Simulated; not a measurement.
# In3Se2: a trial structure relaxed, part 2 of 3

Where does In3Se2 go from the start given, anti-tetradymite type (R-3m, No. 166)?

DFT PBE, scalar-relativistic, plane waves, PAW. The steps go on from the part before.

**3. A loose first relaxation**

input.yaml reads:

```yaml
crystal:
  lattice:
    - [1.9907350198, 1.1493513996, 9.2280666284]
    - [-1.9907350198, 1.1493513996, 9.2280666284]
    - [0.0, -2.2987027991, 9.2280666284]
  atoms:
    - { symbol: In, position: [0.0, 0.0, 0.0] }
    - { symbol: In, position: [0.2095, 0.2095, 0.2095] }
    - { symbol: In, position: [0.7905, 0.7905, 0.7905] }
    - { symbol: Se, position: [0.4, 0.4, 0.4] }
    - { symbol: Se, position: [0.6, 0.6, 0.6] }
basis:
  ecutwfc: 420
kpoints:
  mp_grid: { grid: [6, 6, 6] }
hamiltonian:
  xc: pbe
scf:
  occupations: { method: gaussian, width: 0.1 }
  lower_state_search: "off"
output:
  forces: true
  stress: true
  eigenvalues: true
relax:
  adjacent_minimum: "off"
  f_tol: 0.04
  max_steps: 70
  cell: { stress_tol: 0.4 }
```

Launch:

```bash
dft run input.yaml --threads 1 --pin off --max-ram 2560MiB --backend cpu --events-out ev --progress --plain --runs-dir out
```

Standard output:

```text
Warning: RAYON_NUM_THREADS=1 ignored (pool sized by the plan → 1); use --threads N
basis.fft_grid_basis auto: the FFT boxes are laid along the combinations [[1, 0, -1], [0, 1, -1], [0, 0, 1]] of the cell's own vectors, 3.981, 3.981 and 9.510 Å long. The dense box has 27×27×64 points. Along the cell's own vectors, as sized, it would have 64×64×64, 5.62 times as many. Of the 12 symmetry operations that the crystal satisfies within crystal.symmetry.tolerance (time reversal apart; of a slab, those that keep its plane) the dense box along the cell's own vectors carries 12, and the one as laid loses 8 of those. basis.fft_grid_basis: typed keeps the cell's own vectors: state it where this run's energies or levels are differenced outside the engine with another run's, or held beside a run that keeps those vectors.
Engine: dft, x86_64-unknown-linux-gnu
Pseudopotentials: kind: paw
Pseudopotential: In, paw, valence charge 13, recommended cutoff 420 eV (normal), In.paw
Pseudopotential: Se, paw, valence charge 16, recommended cutoff 420 eV (normal), Se.paw
Functional definition: PBE
  parameter kappa = 0.804
  parameter beta = 0.06672455060314922
  exchange = pbe_x(kappa = kappa, mu = beta*pi^2/3)
  correlation = pbe_c(beta = beta)
Crystal: 5 atoms, lattice volume = 126.686 Å³
Basis set: ecut = 420 eV, 2503 PW (Γ), FFT grids on a1−a3, a2−a3, a3, exchange–correlation on 54×54×128 points (8 copies of the dense FFT grid, shifted against one another)
Bands: 43, of which v1, the nominal top of the filled ones, is band 36 counted from 1 (35 counted from 0)
Symmetry: 12 space group operations
Space group: R-3m (ITA 166), of the structure as read, at distance tolerance 5.0e-5 Å
k-points: 32 of 216
Non-local potential: In, projectors of the file, l = 0: 2, l = 1: 2, l = 2: 2, l = 3: 2
Non-local potential: Se, projectors of the file, l = 0: 2, l = 1: 2, l = 2: 3, l = 3: 1
PAW form: soft (Blöchl's): semilocal exchange-correlation on the pseudo side does not see the compensation charge
PAW one-centre angular grid: In, 590 points (default); XC on 64 Gauss nodes
PAW one-centre angular grid: Se, 590 points (default); XC on 64 Gauss nodes
Initial density: superposition of atomic densities (neutral atoms: chi_scale 0, normalization atom), corrected by the library's trained network
Initial wavefunctions: pseudopotential atomic-orbital guess
Functional: x = pbe(κ = 0.804, μ = 0.2195149727645171), c = pbe(β = 0.06672455060314922)
SCF iter   1: F=—  HF=-27733.331727 eV  |F-HF|=—  |Δ(HF+E_count)|=         —  Δρ=1.51e-3  dr2=4.30e-3  ethr=1.77e-3  ⟨swp⟩=7.2  Hψ=5421  notcnv=0
preconditioner: auto → Kerker (q_TF=auto, 2.477 Å⁻¹)  [metal: Δε(μ)=0.049 eV  Ē_g=14.171 eV  σ=0.100 eV  W_gap=0.26  n_scr=36 (ndim 8)  ℏωp=23.6 eV  f_vac=0.004  D(μ)=1.76/eV (n_scr^D=4)]
SCF iter   2: F=—  HF=-27733.327947 eV  |F-HF|=—  |Δ(HF+E_count)|=   3.78e-3  Δρ=8.81e-4  dr2=1.98e-3  ethr=6.06e-6  ⟨swp⟩=2.4  Hψ=2642  notcnv=0
SCF iter   3: F=—  HF=-27733.327851 eV  |F-HF|=—  |Δ(HF+E_count)|=   9.60e-5  Δρ=4.33e-4  dr2=5.57e-4  ethr=2.78e-6  ⟨swp⟩=2.3  Hψ=2229  notcnv=0
SCF iter   4: F=—  HF=-27733.327773 eV  |F-HF|=—  |Δ(HF+E_count)|=   7.80e-5  Δρ=2.60e-4  dr2=1.98e-4  ethr=7.84e-7  ⟨swp⟩=2.0  Hψ=1937  notcnv=0
SCF iter   5: F=—  HF=-27733.327745 eV  |F-HF|=—  |Δ(HF+E_count)|=   2.77e-5  Δρ=1.01e-4  dr2=4.75e-5  ethr=2.79e-7  ⟨swp⟩=2.5  Hψ=2135  notcnv=0
SCF iter   6: F=—  HF=-27733.327731 eV  |F-HF|=—  |Δ(HF+E_count)|=   1.41e-5  Δρ=4.61e-5  dr2=4.62e-6  ethr=6.69e-8  ⟨swp⟩=2.0  Hψ=2440  notcnv=0
SCF iter   7: F=—  HF=-27733.327731 eV  |F-HF|=—  |Δ(HF+E_count)|=   2.51e-7  Δρ=1.29e-5  dr2=3.86e-7  ethr=6.51e-9  ⟨swp⟩=3.0  Hψ=2440  notcnv=0
SCF iter   8: F=-27733.327731 eV  HF=-27733.327731 eV  |F-HF|=3.28e-8  |Δ(HF+E_count)|=   5.98e-8  Δρ=5.11e-6  dr2=7.69e-8  ethr=1.41e-10  ⟨swp⟩=8.4  Hψ=6253  notcnv=0
SCF 1 converged in 8 iterations: F = -27733.327731 eV  dr2 = 7.69e-8
relax step   1: F+E_penalty+E_count = -27733.32773090 eV  Δ(F+E_penalty+E_count) = +0.000e0 eV  max|allowed force component| = 6.607e-1 eV/Å  Δτ_max = 0.0000 Å  P = +5.251 GPa  Ω = 126.686 Å³  (8 SCF iters, dr2 threshold 1.00e-7 eV, accepted)
Crystal: 5 atoms, lattice volume = 141.417 Å³
Basis set: ecut = 420 eV, 2719 PW (Γ), FFT grids on a1−a3, a2−a3, a3, exchange–correlation on 54×54×128 points (8 copies of the dense FFT grid, shifted against one another)
Initial density: handed on by an earlier stage of this run
Initial wavefunctions: those handed on with the density
iter 1 solved again at ethr=8.29e-4 eV; its pass at ethr=3.10e-3 eV (dr2=5.89e-1 eV) is discarded
SCF iter   1: F=—  HF=-27733.688931 eV  |F-HF|=—  |Δ(HF+E_count)|=         —  Δρ=1.25e-2  dr2=5.83e-1  ethr=8.29e-4  ⟨swp⟩=1.0  Hψ=7704  notcnv=0
preconditioner: auto → LDOS  [insulator: Δε(μ)=0.101 eV  Ē_g=13.740 eV  σ=0.100 eV  W_gap=0.51  n_scr=36 (ndim 8)  ℏωp=22.3 eV  f_vac=0.025  D(μ)=1.40/eV (n_scr^D=2)  ε∞_Penn≈3.6  β→1.0]
SCF iter   2: F=—  HF=-27733.652102 eV  |F-HF|=—  |Δ(HF+E_count)|=   3.68e-2  Δρ=8.30e-3  dr2=2.91e-1  ethr=8.21e-4  ⟨swp⟩=3.8  Hψ=3096  notcnv=0  defer=1
SCF iter   3: F=—  HF=-27733.578268 eV  |F-HF|=—  |Δ(HF+E_count)|=   7.38e-2  Δρ=1.41e-3  dr2=4.63e-3  ethr=4.10e-4  ⟨swp⟩=3.6  Hψ=2886  notcnv=0  defer=59
SCF iter   4: F=—  HF=-27733.577613 eV  |F-HF|=—  |Δ(HF+E_count)|=   6.55e-4  Δρ=2.89e-4  dr2=1.75e-4  ethr=6.53e-6  ⟨swp⟩=2.0  Hψ=2346  notcnv=0  defer=59
SCF iter   5: F=—  HF=-27733.577581 eV  |F-HF|=—  |Δ(HF+E_count)|=   3.13e-5  Δρ=7.94e-5  dr2=1.40e-5  ethr=2.46e-7  ⟨swp⟩=2.0  Hψ=2449  notcnv=0  defer=59
SCF iter   6: F=—  HF=-27733.577584 eV  |F-HF|=—  |Δ(HF+E_count)|=   3.04e-6  Δρ=2.27e-5  dr2=5.53e-7  ethr=1.97e-8  ⟨swp⟩=2.3  Hψ=2074  notcnv=0  defer=59
SCF iter   7: F=-27733.577584 eV  HF=-27733.577584 eV  |F-HF|=8.47e-9  |Δ(HF+E_count)|=   3.11e-8  Δρ=5.30e-6  dr2=3.76e-8  ethr=7.04e-10  ⟨swp⟩=9.7  Hψ=6736  notcnv=0
SCF 2 converged in 7 iterations: F = -27733.577584 eV  dr2 = 3.76e-8
relax step   2: F+E_penalty+E_count = -27733.57758433 eV  Δ(F+E_penalty+E_count) = -2.499e-1 eV  max|allowed force component| = 5.256e-1 eV/Å  Δτ_max = 0.1637 Å  P = -0.898 GPa  Ω = 141.417 Å³  energy of the carried Pulay correction = -3.007e-3 eV  (7 SCF iters, dr2 threshold 5.00e-7 eV, accepted)
Crystal: 5 atoms, lattice volume = 140.684 Å³
Basis set: ecut = 420 eV, 2713 PW (Γ), FFT grids on a1−a3, a2−a3, a3, exchange–correlation on 54×54×128 points (8 copies of the dense FFT grid, shifted against one another)
iter 1 solved again at ethr=3.11e-5 eV; its pass at ethr=3.10e-3 eV (dr2=2.20e-2 eV) is discarded
SCF iter   1: F=—  HF=-27733.629829 eV  |F-HF|=—  |Δ(HF+E_count)|=         —  Δρ=3.39e-3  dr2=2.20e-2  ethr=3.11e-5  ⟨swp⟩=1.2  Hψ=7234  notcnv=0
preconditioner: auto → LDOS  [metal: Δε(μ)=0.054 eV  Ē_g=13.850 eV  σ=0.100 eV  W_gap=0.30  n_scr=36 (ndim 8)  ℏωp=22.4 eV  f_vac=0.016  D(μ)=1.70/eV (n_scr^D=4)  β→1.0]
SCF iter   2: F=—  HF=-27733.628617 eV  |F-HF|=—  |Δ(HF+E_count)|=   1.21e-3  Δρ=2.50e-3  dr2=1.31e-2  ethr=3.10e-5  ⟨swp⟩=2.0  Hψ=2426  notcnv=0
SCF iter   3: F=—  HF=-27733.624273 eV  |F-HF|=—  |Δ(HF+E_count)|=   4.34e-3  Δρ=3.29e-4  dr2=1.88e-4  ethr=1.84e-5  ⟨swp⟩=2.0  Hψ=2190  notcnv=0
SCF iter   4: F=—  HF=-27733.624233 eV  |F-HF|=—  |Δ(HF+E_count)|=   3.94e-5  Δρ=7.20e-5  dr2=1.52e-5  ethr=2.64e-7  ⟨swp⟩=2.0  Hψ=2383  notcnv=0
SCF iter   5: F=—  HF=-27733.624231 eV  |F-HF|=—  |Δ(HF+E_count)|=   2.44e-6  Δρ=1.98e-5  dr2=6.02e-7  ethr=2.13e-8  ⟨swp⟩=2.0  Hψ=2510  notcnv=0
SCF iter   6: F=-27733.624231 eV  HF=-27733.624231 eV  |F-HF|=8.96e-9  |Δ(HF+E_count)|=   6.81e-8  Δρ=5.81e-6  dr2=3.29e-8  ethr=7.04e-10  ⟨swp⟩=6.5  Hψ=6248  notcnv=0
SCF 3 converged in 6 iterations: F = -27733.624231 eV  dr2 = 3.29e-8
relax step   3: F+E_penalty+E_count = -27733.62423089 eV  Δ(F+E_penalty+E_count) = -4.665e-2 eV  max|allowed force component| = 1.117e-1 eV/Å  Δτ_max = 0.0600 Å  P = -0.181 GPa  Ω = 140.684 Å³  energy of the carried Pulay correction = -2.870e-3 eV  (6 SCF iters, dr2 threshold 5.00e-7 eV, accepted)
Crystal: 5 atoms, lattice volume = 140.371 Å³
iter 1 solved again at ethr=3.86e-6 eV; its pass at ethr=3.10e-3 eV (dr2=2.74e-3 eV) is discarded
SCF iter   1: F=—  HF=-27733.630719 eV  |F-HF|=—  |Δ(HF+E_count)|=         —  Δρ=1.11e-3  dr2=2.63e-3  ethr=3.86e-6  ⟨swp⟩=2.0  Hψ=6405  notcnv=0
preconditioner: auto → LDOS  [metal: Δε(μ)=0.027 eV  Ē_g=13.843 eV  σ=0.100 eV  W_gap=0.15  n_scr=36 (ndim 8)  ℏωp=22.4 eV  f_vac=0.016  D(μ)=1.43/eV (n_scr^D=4)  β→1.0]
SCF iter   2: F=—  HF=-27733.630634 eV  |F-HF|=—  |Δ(HF+E_count)|=   8.55e-5  Δρ=7.34e-4  dr2=2.03e-3  ethr=3.70e-6  ⟨swp⟩=2.0  Hψ=2539  notcnv=0
SCF iter   3: F=—  HF=-27733.630156 eV  |F-HF|=—  |Δ(HF+E_count)|=   4.78e-4  Δρ=8.62e-5  dr2=1.11e-5  ethr=2.86e-6  ⟨swp⟩=2.4  Hψ=2034  notcnv=0
SCF iter   4: F=—  HF=-27733.630156 eV  |F-HF|=—  |Δ(HF+E_count)|=   1.33e-7  Δρ=2.33e-5  dr2=9.54e-7  ethr=1.56e-8  ⟨swp⟩=2.0  Hψ=2510  notcnv=0
SCF iter   5: F=-27733.630155 eV  HF=-27733.630156 eV  |F-HF|=2.98e-8  |Δ(HF+E_count)|=   4.26e-7  Δρ=7.09e-6  dr2=5.44e-8  ethr=7.04e-10  ⟨swp⟩=6.7  Hψ=6177  notcnv=0
SCF 4 converged in 5 iterations: F = -27733.630155 eV  dr2 = 5.44e-8
relax step   4: F+E_penalty+E_count = -27733.63015547 eV  Δ(F+E_penalty+E_count) = -5.925e-3 eV  max|allowed force component| = 6.273e-2 eV/Å  Δτ_max = 0.0142 Å  P = +0.040 GPa  Ω = 140.371 Å³  energy of the carried Pulay correction = -2.811e-3 eV  (5 SCF iters, dr2 threshold 5.00e-7 eV, accepted)
Crystal: 5 atoms, lattice volume = 140.507 Å³
Basis set: ecut = 420 eV, 2731 PW (Γ), FFT grids on a1−a3, a2−a3, a3, exchange–correlation on 54×54×128 points (8 copies of the dense FFT grid, shifted against one another)
iter 1 solved again at ethr=1.64e-5 eV; its pass at ethr=3.10e-3 eV (dr2=1.16e-2 eV) is discarded
SCF iter   1: F=—  HF=-27733.637521 eV  |F-HF|=—  |Δ(HF+E_count)|=         —  Δρ=2.40e-3  dr2=1.19e-2  ethr=1.64e-5  ⟨swp⟩=2.0  Hψ=6628  notcnv=0
preconditioner: auto → LDOS  [metal: Δε(μ)=0.022 eV  Ē_g=13.836 eV  σ=0.100 eV  W_gap=0.12  n_scr=36 (ndim 8)  ℏωp=22.4 eV  f_vac=0.016  D(μ)=0.90/eV (n_scr^D=2)  β→1.0]
SCF iter   2: F=—  HF=-27733.638437 eV  |F-HF|=—  |Δ(HF+E_count)|=   9.16e-4  Δρ=1.74e-3  dr2=1.81e-2  ethr=1.64e-5  ⟨swp⟩=2.2  Hψ=2755  notcnv=0
SCF iter   3: F=—  HF=-27733.634856 eV  |F-HF|=—  |Δ(HF+E_count)|=   3.58e-3  Δρ=1.79e-4  dr2=5.52e-5  ethr=1.64e-5  ⟨swp⟩=2.0  Hψ=1675  notcnv=0
SCF iter   4: F=—  HF=-27733.634888 eV  |F-HF|=—  |Δ(HF+E_count)|=   3.19e-5  Δρ=4.13e-5  dr2=1.76e-6  ethr=7.77e-8  ⟨swp⟩=2.5  Hψ=2510  notcnv=0
SCF iter   5: F=—  HF=-27733.634889 eV  |F-HF|=—  |Δ(HF+E_count)|=   9.49e-7  Δρ=2.06e-5  dr2=5.97e-7  ethr=3.46e-10  ⟨swp⟩=8.0  Hψ=7460  notcnv=0
SCF iter   6: F=-27733.634889 eV  HF=-27733.634889 eV  |F-HF|=7.71e-9  |Δ(HF+E_count)|=   1.69e-7  Δρ=4.02e-6  dr2=1.97e-8  ethr=3.46e-10  ⟨swp⟩=4.9  Hψ=5096  notcnv=0
SCF 5 converged in 6 iterations: F = -27733.634889 eV  dr2 = 1.97e-8
relax step   5: F+E_penalty+E_count = -27733.63488867 eV  Δ(F+E_penalty+E_count) = -4.733e-3 eV  max|allowed force component| = 5.636e-2 eV/Å  Δτ_max = 0.0342 Å  P = +0.182 GPa  Ω = 140.507 Å³  energy of the carried Pulay correction = -2.837e-3 eV  (6 SCF iters, dr2 threshold 2.46e-7 eV, accepted)
Crystal: 5 atoms, lattice volume = 141.329 Å³
iter 1 solved again at ethr=2.89e-6 eV; its pass at ethr=3.10e-3 eV (dr2=2.05e-3 eV) is discarded
SCF iter   1: F=—  HF=-27733.635964 eV  |F-HF|=—  |Δ(HF+E_count)|=         —  Δρ=9.71e-4  dr2=1.89e-3  ethr=2.89e-6  ⟨swp⟩=2.0  Hψ=6354  notcnv=0
preconditioner: auto → LDOS  [metal: Δε(μ)=0.013 eV  Ē_g=13.817 eV  σ=0.100 eV  W_gap=0.08  n_scr=36 (ndim 8)  ℏωp=22.3 eV  f_vac=0.017  D(μ)=0.85/eV (n_scr^D=2)  β→1.0]
SCF iter   2: F=—  HF=-27733.636068 eV  |F-HF|=—  |Δ(HF+E_count)|=   1.04e-4  Δρ=6.96e-4  dr2=2.69e-3  ethr=2.67e-6  ⟨swp⟩=2.2  Hψ=2519  notcnv=0
SCF iter   3: F=—  HF=-27733.635509 eV  |F-HF|=—  |Δ(HF+E_count)|=   5.59e-4  Δρ=7.24e-5  dr2=1.81e-5  ethr=2.67e-6  ⟨swp⟩=2.0  Hψ=1681  notcnv=0
SCF iter   4: F=—  HF=-27733.635530 eV  |F-HF|=—  |Δ(HF+E_count)|=   2.06e-5  Δρ=2.31e-5  dr2=1.07e-6  ethr=2.55e-8  ⟨swp⟩=2.2  Hψ=2506  notcnv=0
SCF iter   5: F=-27733.635530 eV  HF=-27733.635530 eV  |F-HF|=9.22e-8  |Δ(HF+E_count)|=   6.71e-8  Δρ=9.24e-6  dr2=1.41e-7  ethr=2.80e-10  ⟨swp⟩=7.1  Hψ=6465  notcnv=0
SCF 6 converged in 5 iterations: F = -27733.635530 eV  dr2 = 1.41e-7
relax step   6: F+E_penalty+E_count = -27733.63552990 eV  Δ(F+E_penalty+E_count) = -6.412e-4 eV  max|allowed force component| = 4.557e-3 eV/Å  Δτ_max = 0.0114 Å  P = -0.066 GPa  Ω = 141.329 Å³  energy of the carried Pulay correction = -2.991e-3 eV  (5 SCF iters, dr2 threshold 1.99e-7 eV, accepted)
Basis set: ecut = 420 eV, 2731 PW (Γ), FFT grids on a1−a3, a2−a3, a3, exchange–correlation on 60×60×144 points (8 copies of the dense FFT grid, shifted against one another)
Initial wavefunctions: pseudopotential atomic-orbital guess (no wavefunctions were taken with the density)
iter 1 solved again at ethr=3.32e-7 eV; its pass at ethr=3.10e-3 eV (dr2=2.36e-4 eV) is discarded
SCF iter   1: F=—  HF=-27733.625690 eV  |F-HF|=—  |Δ(HF+E_count)|=         —  Δρ=7.81e-4  dr2=2.82e-5  ethr=3.32e-7  ⟨swp⟩=2.6  Hψ=8100  notcnv=0
preconditioner: auto → LDOS  [metal: Δε(μ)=0.019 eV  Ē_g=13.824 eV  σ=0.100 eV  W_gap=0.11  n_scr=36 (ndim 8)  ℏωp=22.3 eV  f_vac=0.017  D(μ)=0.87/eV (n_scr^D=2)  β→1.0]
SCF iter   2: F=—  HF=-27733.637906 eV  |F-HF|=—  |Δ(HF+E_count)|=   1.22e-2  Δρ=7.50e-5  dr2=9.68e-6  ethr=3.97e-8  ⟨swp⟩=2.0  Hψ=2194  notcnv=0
SCF iter   3: F=—  HF=-27733.637896 eV  |F-HF|=—  |Δ(HF+E_count)|=   9.85e-6  Δρ=2.71e-5  dr2=8.95e-7  ethr=1.36e-8  ⟨swp⟩=2.0  Hψ=2190  notcnv=0
SCF iter   4: F=—  HF=-27733.637903 eV  |F-HF|=—  |Δ(HF+E_count)|=   6.97e-6  Δρ=7.68e-6  dr2=1.22e-7  ethr=1.26e-9  ⟨swp⟩=2.0  Hψ=2190  notcnv=0
SCF iter   5: F=—  HF=-27733.637903 eV  |F-HF|=—  |Δ(HF+E_count)|=   1.48e-7  Δρ=3.06e-6  dr2=1.84e-8  ethr=1.71e-10  ⟨swp⟩=3.0  Hψ=2545  notcnv=0
SCF iter   6: F=-27733.637903 eV  HF=-27733.637903 eV  |F-HF|=1.04e-9  |Δ(HF+E_count)|=   1.64e-8  Δρ=4.83e-7  dr2=5.01e-10  ethr=4.51e-12  ⟨swp⟩=5.1  Hψ=4712  notcnv=0
SCF 7 converged in 6 iterations: F = -27733.637903 eV  dr2 = 5.01e-10
relax step   7: F+E_penalty+E_count = -27733.63790347 eV  Δ(F+E_penalty+E_count) = -2.374e-3 eV  max|allowed force component| = 4.078e-3 eV/Å  Δτ_max = 0.0000 Å  P = -0.082 GPa  Ω = 141.329 Å³  stress off target by 8.84e-2 GPa  SCF on the basis re-selected at this cell (its energy is not comparable with the rows above)  (6 SCF iters)
basis re-selected at this cell: Δ(F+E_penalty+E_count) = -2.374e-3 eV, ΔP = -0.016 GPa vs the last step (what re-selecting the basis moved, of the pressure what is left beyond the Pulay correction that the steps carried, after the strain that the cell walked since its last selection, with what the two solves' SCF thresholds leave and, on support functions, any second-order correction that the steps lacked; it is no measure of the basis error at this ecutwfc). The dense FFT grid was sized anew with the basis: this SCF ran on 30×30×72 points, the steps before it on 27×27×64, so part of this shift can come from that change (see relax.cell in the input reference). This SCF's stress stands 8.84e-2 GPa from its target on what of the cell is left free (relax.cell.stress_tol is 4.00e-1 GPa) and its largest allowed force component is 4.08e-3 eV/Å (relax.f_tol is 4.00e-2 eV/Å): within both
SCF converged after 6 iterations
Free energy (F): -27733.637903 eV
Harris-Foulkes:  -27733.637903 eV  (|F-HF|=1.04e-9)
Internal energy: -27733.633582 eV  (E = F + TS)
E sigma→0 (E₀):  -27733.635742 eV
Entropy (-TS):   -0.004322 eV (-0.864 meV/atom)
Fermi energy:    8.121177 eV
--- Per-component energies (eV) ---
  E_band       = -910.613333
  E_kinetic    = 957.726818
  E_local      = -8598.479685  (includes V_loc(G=0)·N_el)
  E_nonlocal   = -91.720015
  E_hartree    = 3887.695323
  E_xc         = -854.952700
  E_vxc        = -494.166047  (∫ρ·V_xc dr)
  E_paw        = -16279.349380  (= ΣΔE_a)
  E_vpaw       = -459.365004  (= ΣTr[D̂ρ^β])
  E_aug_tail   = -0.001104  (compensation charges beyond the density's cutoff)
  E_ewald      = -6754.552840
  E_smearing   = -0.004322  (= −TS)
  E_closure    = -0.000000  (closes the sum)
  Σ components = -27733.637903   (vs F -27733.637903, Δ=0.00e0)
--- Forces (eV/Å), atoms counted from 1 ---
  atom   1  In    -0.00000000     0.00000000     0.00000000
  atom   2  In     0.00000000     0.00000000     0.00147065
  atom   3  In    -0.00000000    -0.00000000    -0.00147065
  atom   4  Se     0.00000000    -0.00000000    -0.00407843
  atom   5  Se    -0.00000000     0.00000000     0.00407843
  max |Σ_I F_I| component: 9.54e-18 eV/Å
--- Stress (GPa, compression-positive) ---
       -0.078325      -0.000000      -0.000000
       -0.000000      -0.078325      -0.000000
       -0.000000      -0.000000      -0.088424
  P = ⅓ Tr σ = -0.0817 GPa (-0.817 kbar)
--- Band table (eV; the first three rows and the last of 32) ---
  k-point 0: bands = ["-39.4387", "-39.4386", "-39.4357", "-39.4357", "-39.4357", "-39.4357", "-39.4230", "-39.4230", "-39.4230", "-39.4230", "-6.4368", "-6.4368", "-6.3538", "-6.3349", "-6.3349", "-6.2201", "-6.2201", "-6.2150", "-6.1723", "-6.1723", "-6.1151", "-6.1151", "-6.0987", "-6.0741", "-6.0741", "-5.1867", "-4.9886", "1.0201", "3.4060", "4.0543", "6.5709", "6.5709", "6.6246", "6.6246", "8.1155", "8.4949", "10.6875", "11.7448", "11.7448", "12.0744", "12.0744", "12.1930", "14.5654"]
  k-point 1: bands = ["-39.4386", "-39.4386", "-39.4357", "-39.4357", "-39.4357", "-39.4357", "-39.4230", "-39.4230", "-39.4230", "-39.4230", "-6.4778", "-6.4313", "-6.3540", "-6.3300", "-6.3172", "-6.2646", "-6.2245", "-6.2201", "-6.1953", "-6.1696", "-6.1261", "-6.1036", "-6.0912", "-6.0869", "-6.0754", "-4.9899", "-4.7826", "1.3187", "3.1896", "4.0834", "5.4915", "6.0623", "6.2498", "6.4563", "8.0005", "9.2750", "10.0574", "10.7614", "11.3575", "12.1371", "12.5517", "12.9618", "13.5065"]
  k-point 2: bands = ["-39.4386", "-39.4386", "-39.4358", "-39.4358", "-39.4357", "-39.4357", "-39.4230", "-39.4230", "-39.4229", "-39.4229", "-6.5329", "-6.4268", "-6.4239", "-6.3393", "-6.2845", "-6.2780", "-6.2262", "-6.2261", "-6.2066", "-6.1701", "-6.1451", "-6.1044", "-6.0846", "-6.0750", "-6.0690", "-4.5798", "-4.3712", "1.9766", "2.6988", "3.3772", "5.2969", "5.8453", "5.9562", "6.0143", "6.2307", "8.3490", "9.6923", "10.6272", "11.2105", "11.5333", "12.2789", "12.5430", "13.1313"]
  k-point 31: bands = ["-39.4387", "-39.4387", "-39.4357", "-39.4357", "-39.4357", "-39.4357", "-39.4230", "-39.4230", "-39.4230", "-39.4230", "-6.4365", "-6.4365", "-6.3539", "-6.3353", "-6.3353", "-6.2195", "-6.2195", "-6.2150", "-6.1737", "-6.1737", "-6.1139", "-6.1139", "-6.0981", "-6.0743", "-6.0743", "-5.1170", "-5.0665", "1.4405", "2.1843", "5.7018", "6.5199", "6.5740", "6.5740", "6.6223", "6.6223", "9.5181", "10.2441", "11.3811", "11.3811", "13.1070", "13.1876", "13.1876", "13.3934"]
--- Relaxed structure (6 steps of the walk, 6 accepted, 1 SCFs on fresh bases) ---
  F+E_penalty+E_count = -27733.63790347 eV   max|allowed force component| = 4.078e-3 eV/Å   (the final SCF, on the basis selected at the relaxed cell)
  cell:  # Å, volume = 141.3289 Å³
    - [2.0789619750336525, 1.2002892559377234, 9.439463905209465]
    - [-2.0789619750336525, 1.2002892559377234, 9.439463905209465]
    - [-1.0458078898578424e-33, -2.4005785118243006, 9.439463905215968]
  atoms:
    - { symbol: In, position: [4.260957400046608e-19, 4.2609574000466196e-19, 4.2609574001777514e-19] }
    - { symbol: In, position: [0.20566529983473925, 0.20566529983473925, 0.20566529983473922] }
    - { symbol: In, position: [0.7943347001652605, 0.7943347001652605, 0.7943347001652604] }
    - { symbol: Se, position: [0.4074381522504295, 0.4074381522504295, 0.40743815225042956] }
    - { symbol: Se, position: [0.5925618477495704, 0.5925618477495704, 0.5925618477495703] }
```

Wall time 1.7 min (1 thread of Intel Xeon Platinum 8259CL at 2.50GHz (Skylake/Cascade Lake), shared host); peak memory 0.55 GiB.

Relaxation path:

| step | energy from step 1 (eV/cell) | largest force component (eV/Å) | pressure (GPa) | volume (Å³) |
| --- | --- | --- | --- | --- |
| 1 | 0.0000 | 0.6607 | 5.25 | 126.69 |
| 2 | -0.2499 | 0.5256 | -0.90 | 141.42 |
| 3 | -0.2965 | 0.1117 | -0.18 | 140.68 |
| 4 | -0.3024 | 0.0627 | 0.04 | 140.37 |
| 5 | -0.3072 | 0.0564 | 0.18 | 140.51 |
| 6 | -0.3078 | 0.0046 | -0.07 | 141.33 |
| 7 | -0.3102 | 0.0041 | -0.08 | 141.33 |

Step 1 is the start. Step 7 repeats the geometry before it on a plane-wave basis chosen anew for that cell, so its energy need not be comparable with the rows above.

Lengths and angles in the start's conventional setting:

|  | before | after | change |
| --- | --- | --- | --- |
| a (Å) | 3.981 | 4.158 | +4.4 % |
| b (Å) | 3.981 | 4.158 | +4.4 % |
| c (Å) | 27.684 | 28.318 | +2.3 % |
| volume (Å³/atom) | 25.34 | 28.27 | +11.6 % |
| shortest distance (Å) | 2.791 | 2.840 | +1.7 % |
| space group (0.01 Å) | R-3m | R-3m | same |

Forces and stress were held to the start's 12 operations: a distortion of lower symmetry was not tested.

(Continued in part 3 of 3.)
